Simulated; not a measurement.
# Hf3TiO8: the cell at several levels of theory, part 2 of 3

The system is Hf3TiO8 (rutile host), a generated structure that needn't be the ground state.

Plane waves. The steps go on from the part before.

### 3 Relaxing with r2SCAN

The cell of step 2 is the starting point.

File input.yaml:

```yaml
crystal:
  lattice:
    - [3.4048142139, -3.410617457, 0.0]
    - [3.4048142139, 3.410617457, 0.0]
    - [0.0, 0.0, 6.3499021354]
  atoms:
    - { symbol: Hf, position: [0.5, 0.5, 0.0] }
    - { symbol: Hf, position: [0.0, 0.0, 0.7454130048] }
    - { symbol: O, position: [0.194547434, 0.194547434, 0.0] }
    - { symbol: O, position: [0.805452566, 0.805452566, 0.0] }
    - { symbol: O, position: [0.6905560433, 0.3094439567, 0.7380922403] }
    - { symbol: O, position: [0.3094439567, 0.6905560433, 0.7380922403] }
    - { symbol: Ti, position: [0.5, 0.5, 0.5] }
    - { symbol: Hf, position: [0.0, 0.0, 0.2545869952] }
    - { symbol: O, position: [0.2042174022, 0.2042174022, 0.5] }
    - { symbol: O, position: [0.7957825978, 0.7957825978, 0.5] }
    - { symbol: O, position: [0.6905560433, 0.3094439567, 0.2619077597] }
    - { symbol: O, position: [0.3094439567, 0.6905560433, 0.2619077597] }
kpoints:
  mp_grid: { grid: [6, 6, 4] }
hamiltonian:
  xc: r2scan
scf:
  occupations: { method: fermi_dirac, width: 0.02 }
relax:
  f_tol: 0.005
  cell: {}
output:
  write_density: true
  write_potential: true
  elf: true
  volumetric_format: npy
```

The log of the run:

```text
Engine: dft, x86_64-unknown-linux-gnu
Pseudopotentials: kind: paw
Pseudopotential: Hf, paw, valence charge 26, recommended cutoff 500 eV (meta_gga), Hf.paw
Pseudopotential: O, paw, valence charge 6, recommended cutoff 500 eV (meta_gga), O.paw
Pseudopotential: Ti, paw, valence charge 12, recommended cutoff 500 eV (meta_gga), Ti.paw
Functional definition: r2SCAN
  parameter k0 = 0.174
  parameter k1 = 0.065
  parameter a1 = 4.9479
  exchange = r2scan_x(k0 = k0, k1 = k1, a1 = a1)
  correlation = r2scan_c
Crystal: 12 atoms, lattice volume = 147.477 Å³
Basis set: ecut = 500 eV, 3731 PW (Γ), exchange–correlation on 144×144×192 points (64 copies of the dense FFT grid, shifted against one another)
Bands: 83, of which v1, the nominal top of the filled ones, is band 69 counted from 1 (68 counted from 0)
Symmetry: 8 space group operations
Space group: Cmmm (ITA 65), of the structure as read, at distance tolerance 5.3e-5 Å
k-points: 39 of 144
Non-local potential: Hf, projectors of the file, l = 0: 3, l = 1: 2, l = 2: 2, l = 3: 3
Non-local potential: O, projectors of the file, l = 0: 2, l = 1: 2, l = 2: 1
Non-local potential: Ti, projectors of the file, l = 0: 3, l = 1: 2, l = 2: 3, l = 3: 1
PAW form: soft (Blöchl's): semilocal exchange-correlation on the pseudo side does not see the compensation charge
PAW frozen core: Hf, regenerated for the run's functional (the file was generated under x = pbe(κ = 0.804, μ = 0.2195149727645171), c = pbe(β = 0.06672455060314922))
PAW frozen core: O, regenerated for the run's functional (the file was generated under x = pbe(κ = 0.804, μ = 0.2195149727645171), c = pbe(β = 0.06672455060314922))
PAW frozen core: Ti, regenerated for the run's functional (the file was generated under x = pbe(κ = 0.804, μ = 0.2195149727645171), c = pbe(β = 0.06672455060314922))
PAW one-centre angular grid: Hf, 974 points (default); XC on 160 Gauss nodes
PAW one-centre angular grid: O, 302 points (default); XC on 160 Gauss nodes
PAW one-centre angular grid: Ti, 590 points (default); XC on 160 Gauss nodes
Initial density: superposition of atomic densities (neutral atoms: chi_scale 0, normalization atom), corrected by the library's trained network
Initial wavefunctions: pseudopotential atomic-orbital guess
Functional: x = r2scan, c = r2scan; τ floored in thin density (d = 2e-4 eV/Å³)
SCF iter   1: F=—  HF=-54274.891534 eV  |F-HF|=—  |Δ(HF+E_count)|=         —  Δρ=1.78e-2  dr2=5.91e-1  dr2_τ=7.78e-1  ethr=1.77e-3  ⟨swp⟩=5.9  Hψ=10165  notcnv=0  defer=79
preconditioner: auto → Resta (q_TF=auto, 2.698 Å⁻¹)  ε∞=4.7  [insulator: Δε(μ)=3.508 eV  Ē_g=18.051 eV  σ=0.020 eV  W_gap=1.00  n_scr=40 (ndim 8)  ℏωp=34.9 eV  f_vac=0.076  D(μ)=0.00/eV (n_scr^D=0)  ε∞_Penn≈4.7]
SCF iter   2: F=—  HF=-54274.940069 eV  |F-HF|=—  |Δ(HF+E_count)|=   4.85e-2  Δρ=7.22e-3  dr2=4.74e-2  dr2_τ=2.18e-2  ethr=4.28e-4  ⟨swp⟩=3.0  Hψ=6684  notcnv=0  defer=338
SCF iter   3: F=—  HF=-54274.937423 eV  |F-HF|=—  |Δ(HF+E_count)|=   2.65e-3  Δρ=3.68e-3  dr2=1.19e-2  dr2_τ=1.29e-3  ethr=3.44e-5  ⟨swp⟩=3.0  Hψ=5808  notcnv=0  defer=338
SCF iter   4: F=—  HF=-54274.937921 eV  |F-HF|=—  |Δ(HF+E_count)|=   4.97e-4  Δρ=1.40e-3  dr2=2.33e-3  dr2_τ=3.86e-4  ethr=8.62e-6  ⟨swp⟩=2.0  Hψ=4480  notcnv=0  defer=338
SCF iter   5: F=—  HF=-54274.936996 eV  |F-HF|=—  |Δ(HF+E_count)|=   9.24e-4  Δρ=2.80e-4  dr2=9.38e-5  dr2_τ=1.00e-5  ethr=1.69e-6  ⟨swp⟩=2.0  Hψ=5154  notcnv=0  defer=338
SCF iter   6: F=—  HF=-54274.937600 eV  |F-HF|=—  |Δ(HF+E_count)|=   6.03e-4  Δρ=1.05e-4  dr2=1.72e-5  dr2_τ=1.31e-6  ethr=6.79e-8  ⟨swp⟩=2.0  Hψ=5928  notcnv=0  defer=338
SCF iter   7: F=—  HF=-54274.937598 eV  |F-HF|=—  |Δ(HF+E_count)|=   1.63e-6  Δρ=5.82e-5  dr2=6.66e-6  dr2_τ=2.74e-7  ethr=1.25e-8  ⟨swp⟩=2.0  Hψ=5584  notcnv=0  defer=338
SCF iter   8: F=—  HF=-54274.937597 eV  |F-HF|=—  |Δ(HF+E_count)|=   8.35e-7  Δρ=1.66e-5  dr2=5.08e-7  dr2_τ=3.41e-8  ethr=4.82e-9  ⟨swp⟩=2.1  Hψ=5392  notcnv=0  defer=338
SCF iter   9: F=-54274.937597 eV  HF=-54274.937597 eV  |F-HF|=5.47e-8  |Δ(HF+E_count)|=   3.04e-8  Δρ=6.94e-6  dr2=8.01e-8  dr2_τ=8.22e-9  ethr=7.25e-11  ⟨swp⟩=9.8  Hψ=29146  notcnv=0
SCF 1 converged in 9 iterations: F = -54274.937597 eV  dr2 = 8.01e-8
relax step   1: F+E_penalty+E_count = -54274.93759699 eV  Δ(F+E_penalty+E_count) = +0.000e0 eV  max|allowed force component| = 7.100e-2 eV/Å  Δτ_max = 0.0000 Å  P = -5.056 GPa  Ω = 147.477 Å³  (9 SCF iters, dr2 threshold 1.00e-7 eV, accepted)
[... from here on, the SCF cycles and remarks between the steps are left out ...]
relax step   2: F+E_penalty+E_count = -54274.98995276 eV  Δ(F+E_penalty+E_count) = -5.236e-2 eV  max|allowed force component| = 2.340e-1 eV/Å  Δτ_max = 0.0050 Å  P = +0.783 GPa  Ω = 143.686 Å³  energy of the carried Pulay correction = +1.825e-3 eV  (7 SCF iters, dr2 threshold 1.20e-6 eV, accepted)
relax step   3: F+E_penalty+E_count = -54274.99304989 eV  Δ(F+E_penalty+E_count) = -3.097e-3 eV  max|allowed force component| = 6.923e-2 eV/Å  Δτ_max = 0.0081 Å  P = +0.020 GPa  Ω = 144.111 Å³  energy of the carried Pulay correction = +1.618e-3 eV  (6 SCF iters, dr2 threshold 1.20e-6 eV, accepted)
relax step   4: F+E_penalty+E_count = -54274.99326698 eV  Δ(F+E_penalty+E_count) = -2.171e-4 eV  max|allowed force component| = 1.861e-2 eV/Å  Δτ_max = 0.0014 Å  P = -0.057 GPa  Ω = 144.130 Å³  energy of the carried Pulay correction = +1.609e-3 eV  (4 SCF iters, dr2 threshold 3.00e-7 eV, accepted)
relax step   5: F+E_penalty+E_count = -54274.99333723 eV  Δ(F+E_penalty+E_count) = -7.025e-5 eV  max|allowed force component| = 9.778e-3 eV/Å  Δτ_max = 0.0006 Å  P = -0.004 GPa  Ω = 144.092 Å³  energy of the carried Pulay correction = +1.627e-3 eV  (4 SCF iters, dr2 threshold 2.16e-8 eV, accepted)
relax step   6: F+E_penalty+E_count = -54274.99335472 eV  Δ(F+E_penalty+E_count) = -1.749e-5 eV  max|allowed force component| = 3.691e-3 eV/Å  Δτ_max = 0.0007 Å  P = -0.000 GPa  Ω = 144.081 Å³  energy of the carried Pulay correction = +1.633e-3 eV  (6 SCF iters, dr2 threshold 5.98e-9 eV, accepted)
relax step   7: F+E_penalty+E_count = -54274.99159780 eV  Δ(F+E_penalty+E_count) = +1.757e-3 eV  max|allowed force component| = 3.690e-3 eV/Å  Δτ_max = 0.0000 Å  P = +0.011 GPa  Ω = 144.081 Å³  stress off target by 3.33e-2 GPa  SCF on the basis re-selected at this cell (its energy is not comparable with the rows above)  (6 SCF iters)
basis re-selected at this cell: Δ(F+E_penalty+E_count) = +1.757e-3 eV, ΔP = +0.011 GPa vs the last step (what re-selecting the basis moved, of the pressure what is left beyond the Pulay correction that the steps carried, after the strain that the cell walked since its last selection, with what the two solves' SCF thresholds leave and, on support functions, any second-order correction that the steps lacked; it is no measure of the basis error at this ecutwfc). This SCF's stress stands 3.33e-2 GPa from its target on what of the cell is left free (relax.cell.stress_tol is 5.00e-2 GPa) and its largest allowed force component is 3.69e-3 eV/Å (relax.f_tol is 5.00e-3 eV/Å): within both
SCF converged after 6 iterations
Free energy (F): -54274.991598 eV
Harris-Foulkes:  -54274.991598 eV  (|F-HF|=0.00e0)
Internal energy: -54274.991598 eV  (E = F + TS)
E sigma→0 (E₀):  -54274.991598 eV
Fermi energy:    12.880331 eV
--- Per-component energies (eV) ---
  E_band       = -510.027457
  E_kinetic    = 2946.006026
  E_local      = -21497.312442  (includes V_loc(G=0)·N_el)
  E_nonlocal   = -3360.031540
  E_hartree    = 9680.047852
  E_xc         = -1532.723634
  E_vxc        = -1860.969328  (∫ρ·V_xc dr)
  E_paw        = -23190.339026  (= ΣΔE_a)
  E_vpaw       = 3795.678388  (= ΣTr[D̂ρ^β])
  E_aug_tail   = 0.008201  (compensation charges beyond the density's cutoff)
  E_vtau       = 106.497364  (kinetic-family band-sum trace: ∫τ·v_τ [+ j·A + Jᵃ·Aᵃ] dr)
  E_ewald      = -17321.102616
  E_core_change = 0.455581  (= ΣΔE_core)
  E_smearing   = -0.000000  (= −TS)
  E_closure    = 0.000000  (closes the sum)
  Σ components = -54274.991598   (vs F -54274.991598, Δ=0.00e0)
--- Forces (eV/Å), atoms counted from 1 ---
  atom   1  Hf     0.00000000     0.00000000     0.00000000
  atom   2  Hf     0.00000000    -0.00000000    -0.00369007
  atom   3  O      0.00256297    -0.00000000     0.00000000
  atom   4  O     -0.00256297     0.00000000    -0.00000000
  atom   5  O      0.00000000    -0.00010213    -0.00087624
  atom   6  O      0.00000000     0.00010213    -0.00087624
  atom   7  Ti     0.00000000     0.00000000     0.00000000
  atom   8  Hf     0.00000000     0.00000000     0.00369007
  atom   9  O     -0.00187943    -0.00000000     0.00000000
  atom  10  O      0.00187943     0.00000000    -0.00000000
  atom  11  O      0.00000000    -0.00010213     0.00087624
  atom  12  O      0.00000000     0.00010213     0.00087624
  max |Σ_I F_I| component: 1.30e-18 eV/Å
--- Stress (GPa, compression-positive) ---
       -0.015028      -0.000000       0.000000
       -0.000000       0.033270       0.000000
        0.000000       0.000000       0.014377
  P = ⅓ Tr σ = 0.0109 GPa (0.109 kbar)
--- Band table (eV; the first three rows and the last of 39) ---
  k-point 0: bands = ["-50.6996", "-50.6184", "-50.5916", "-47.6965", "-22.9048", "-22.8362", "-22.8147", "-19.1990", "-18.9480", "-18.9164", "-18.8215", "-18.7095", "-18.6776", "-18.6675", "-18.6388", "-18.4649", "-7.4139", "-6.5997", "-6.3290", "-6.0679", "-6.0337", "-5.8796", "-5.5528", "-5.5192", "0.9571", "0.9594", "0.9739", "0.9790", "0.9947", "1.0012", "1.0061", "1.0535", "1.0604", "1.0712", "1.0716", "1.0754", "1.0770", "1.0872", "1.0877", "1.1039", "1.1116", "1.1166", "1.1232", "1.1250", "1.1549", "5.7499", "6.2001", "6.8749", "7.1272", "7.2905", "7.6728", "7.6951", "7.8726", "8.0312", "8.0958", "8.1078", "8.7871", "9.1170", "9.3007", "9.3128", "9.3659", "9.4582", "9.6443", "10.0563", "10.4433", "10.6596", "10.9222", "10.9917", "11.3944", "14.4001", "14.7367", "14.8666", "15.5052", "16.4536", "16.8229", "17.2568", "17.4736", "17.5861", "17.8028", "17.8292", "18.3359", "18.5405", "18.8146"]
[... 3 lines left out ...]
--- Relaxed structure (6 steps of the walk, 6 accepted, 1 SCFs on fresh bases) ---
  F+E_penalty+E_count = -54274.99159780 eV   max|allowed force component| = 3.690e-3 eV/Å   (the final SCF, on the basis selected at the relaxed cell)
  cell:  # Å, volume = 144.0810 Å³
    - [3.3736832361423117, -3.380174200945157, 0.0]
    - [3.3736832361423117, 3.380174200945157, 0.0]
    - [0.0, 0.0, 6.31732536494777]
  atoms:
    - { symbol: Hf, position: [0.5, 0.5, -7.114297127255432e-21] }
    - { symbol: Hf, position: [-2.2468308662187128e-20, -1.733570502155876e-20, 0.7454470673096089] }
    - { symbol: O, position: [0.19446926056012193, 0.19446926056012193, -7.114297127255432e-21] }
    - { symbol: O, position: [0.805530739439878, 0.805530739439878, -7.114297127255432e-21] }
    - { symbol: O, position: [0.6907601133428827, 0.30923988665711727, 0.7382285141769495] }
    - { symbol: O, position: [0.30923988665711727, 0.6907601133428827, 0.7382285141769495] }
    - { symbol: Ti, position: [0.5, 0.5, 0.5] }
    - { symbol: Hf, position: [-2.2468308662187128e-20, -1.733570502155876e-20, 0.2545529326903913] }
    - { symbol: O, position: [0.2047793150566958, 0.2047793150566958, 0.5] }
    - { symbol: O, position: [0.7952206849433042, 0.7952206849433042, 0.5] }
    - { symbol: O, position: [0.6907601133428827, 0.30923988665711727, 0.2617714858230506] }
    - { symbol: O, position: [0.30923988665711727, 0.6907601133428827, 0.2617714858230506] }
```

It took 34 s on 1 × NVIDIA H100 80GB HBM3 with 2 threads of AMD EPYC 7R13 (Zen 3), shared host; peak host memory 1.2 GiB.

The path of the relaxation:

```csv
step,energy change (meV/atom),largest force (eV/Å),pressure (GPa),volume (Å³/atom)
1,0.0,0.0710,-5.06,12.290
2,-4.4,0.2340,0.78,11.974
3,-4.6,0.0692,0.02,12.009
4,-4.6,0.0186,-0.06,12.011
5,-4.6,0.0098,0.00,12.008
6,-4.6,0.0037,0.00,12.007
7,-4.5,0.0037,0.01,12.007
```

Step 7 solves the same cell on a plane-wave basis chosen anew, so the energy can jump there without a move.

The table lists every geometry solved, with passes on a fresh basis, whose energies don't compare exactly with the rows above.

```
                       before   after   change
                a (Å)   6.810   6.747  -0.91 %
                b (Å)   6.821   6.760  -0.89 %
                c (Å)   6.350   6.317  -0.51 %
     volume (Å³/atom)  12.290  12.007  -2.30 %
shortest distance (Å)   1.994   1.982  -0.60 %
          space group    Cmmm    Cmmm     same
```

Axes a, b and c in the maps are those of this run's conventional cell (a, b, c = 6.747, 6.760, 6.317 Å).

Density in a lattice plane of the grid's cell (edges 6.75 and 6.32 Å, at 0.000 of the third edge), which holds Hf and O and Ti.

Values in e/Å³, 12 rows by 12 columns:
```
 0.48  0.71  2.56  1.70  0.41  3.03 11.27  3.03  0.41  1.70  2.56  0.71
 9.95  2.83  0.41  0.23  0.11  0.23  0.55  0.23  0.11  0.23  0.41  2.83
35.41  9.40  0.33  0.07  0.06  0.14  0.22  0.14  0.06  0.07  0.33  9.40
12.69  3.51  0.42  0.24  0.11  0.16  0.31  0.16  0.11  0.24  0.42  3.51
 0.65  0.66  2.31  1.97  0.41  1.28  4.76  1.28  0.41  1.97  2.31  0.66
 0.20  0.84  6.09  5.60  0.84  4.25  9.92  4.25  0.84  5.60  6.09  0.84
 0.65  0.66  2.31  1.97  0.41  1.28  4.76  1.28  0.41  1.97  2.31  0.66
12.69  3.51  0.42  0.24  0.11  0.16  0.31  0.16  0.11  0.24  0.42  3.51
35.41  9.40  0.33  0.07  0.06  0.14  0.22  0.14  0.06  0.07  0.33  9.40
 9.95  2.83  0.41  0.23  0.11  0.23  0.55  0.23  0.11  0.23  0.41  2.83
 0.48  0.71  2.56  1.70  0.41  3.03 11.27  3.03  0.41  1.70  2.56  0.71
 0.22  1.10  6.77  4.88  0.84  9.50 35.50  9.50  0.84  4.88  6.77  1.10
```
Columns run along the first of these edges and rows up along the second, over one cell in 12 and 12 even steps from the bottom left corner. Atoms in the plane (fractional): Hf at (0.50, 0.00), Hf at (0.00, 0.75), O at (0.19, 0.00), O at (0.81, 0.00), Ti at (0.50, 0.50), Hf at (0.00, 0.25), O at (0.20, 0.50), O at (0.80, 0.50).

ELF in the same plane.

Ten even steps from '0' (0.00) to '9' (0.84):
```
027988993389998339988972
432589972147874127998523
996235520001110002553269
999510000000000000001599
999510000000100000001599
997225531000000013552279
542489973024542037998424
015987995266466259978951
138952795373037359725983
015987995266466259978951
542489973024542037998424
997225531000000013552279
999510000000100000001599
999510000000000000001599
996235520001110002553269
432589972147874127998523
027988993389998339988972
148843893599899539834884
```
Columns run along the first of these edges and rows up along the second, over one cell in 24 and 18 even steps from the bottom left corner. Atoms in the plane (fractional): Hf at (0.50, 0.00), Hf at (0.00, 0.75), O at (0.19, 0.00), O at (0.81, 0.00), Ti at (0.50, 0.50), Hf at (0.00, 0.25), O at (0.20, 0.50), O at (0.80, 0.50).

Both are smooth fields of the valence electrons: close to the nuclei they are not physical.

Maxima of ELF outside the ion cores: 0.83 in the shell around O, 0.6 Å from O.

[end of part 2 of 3]
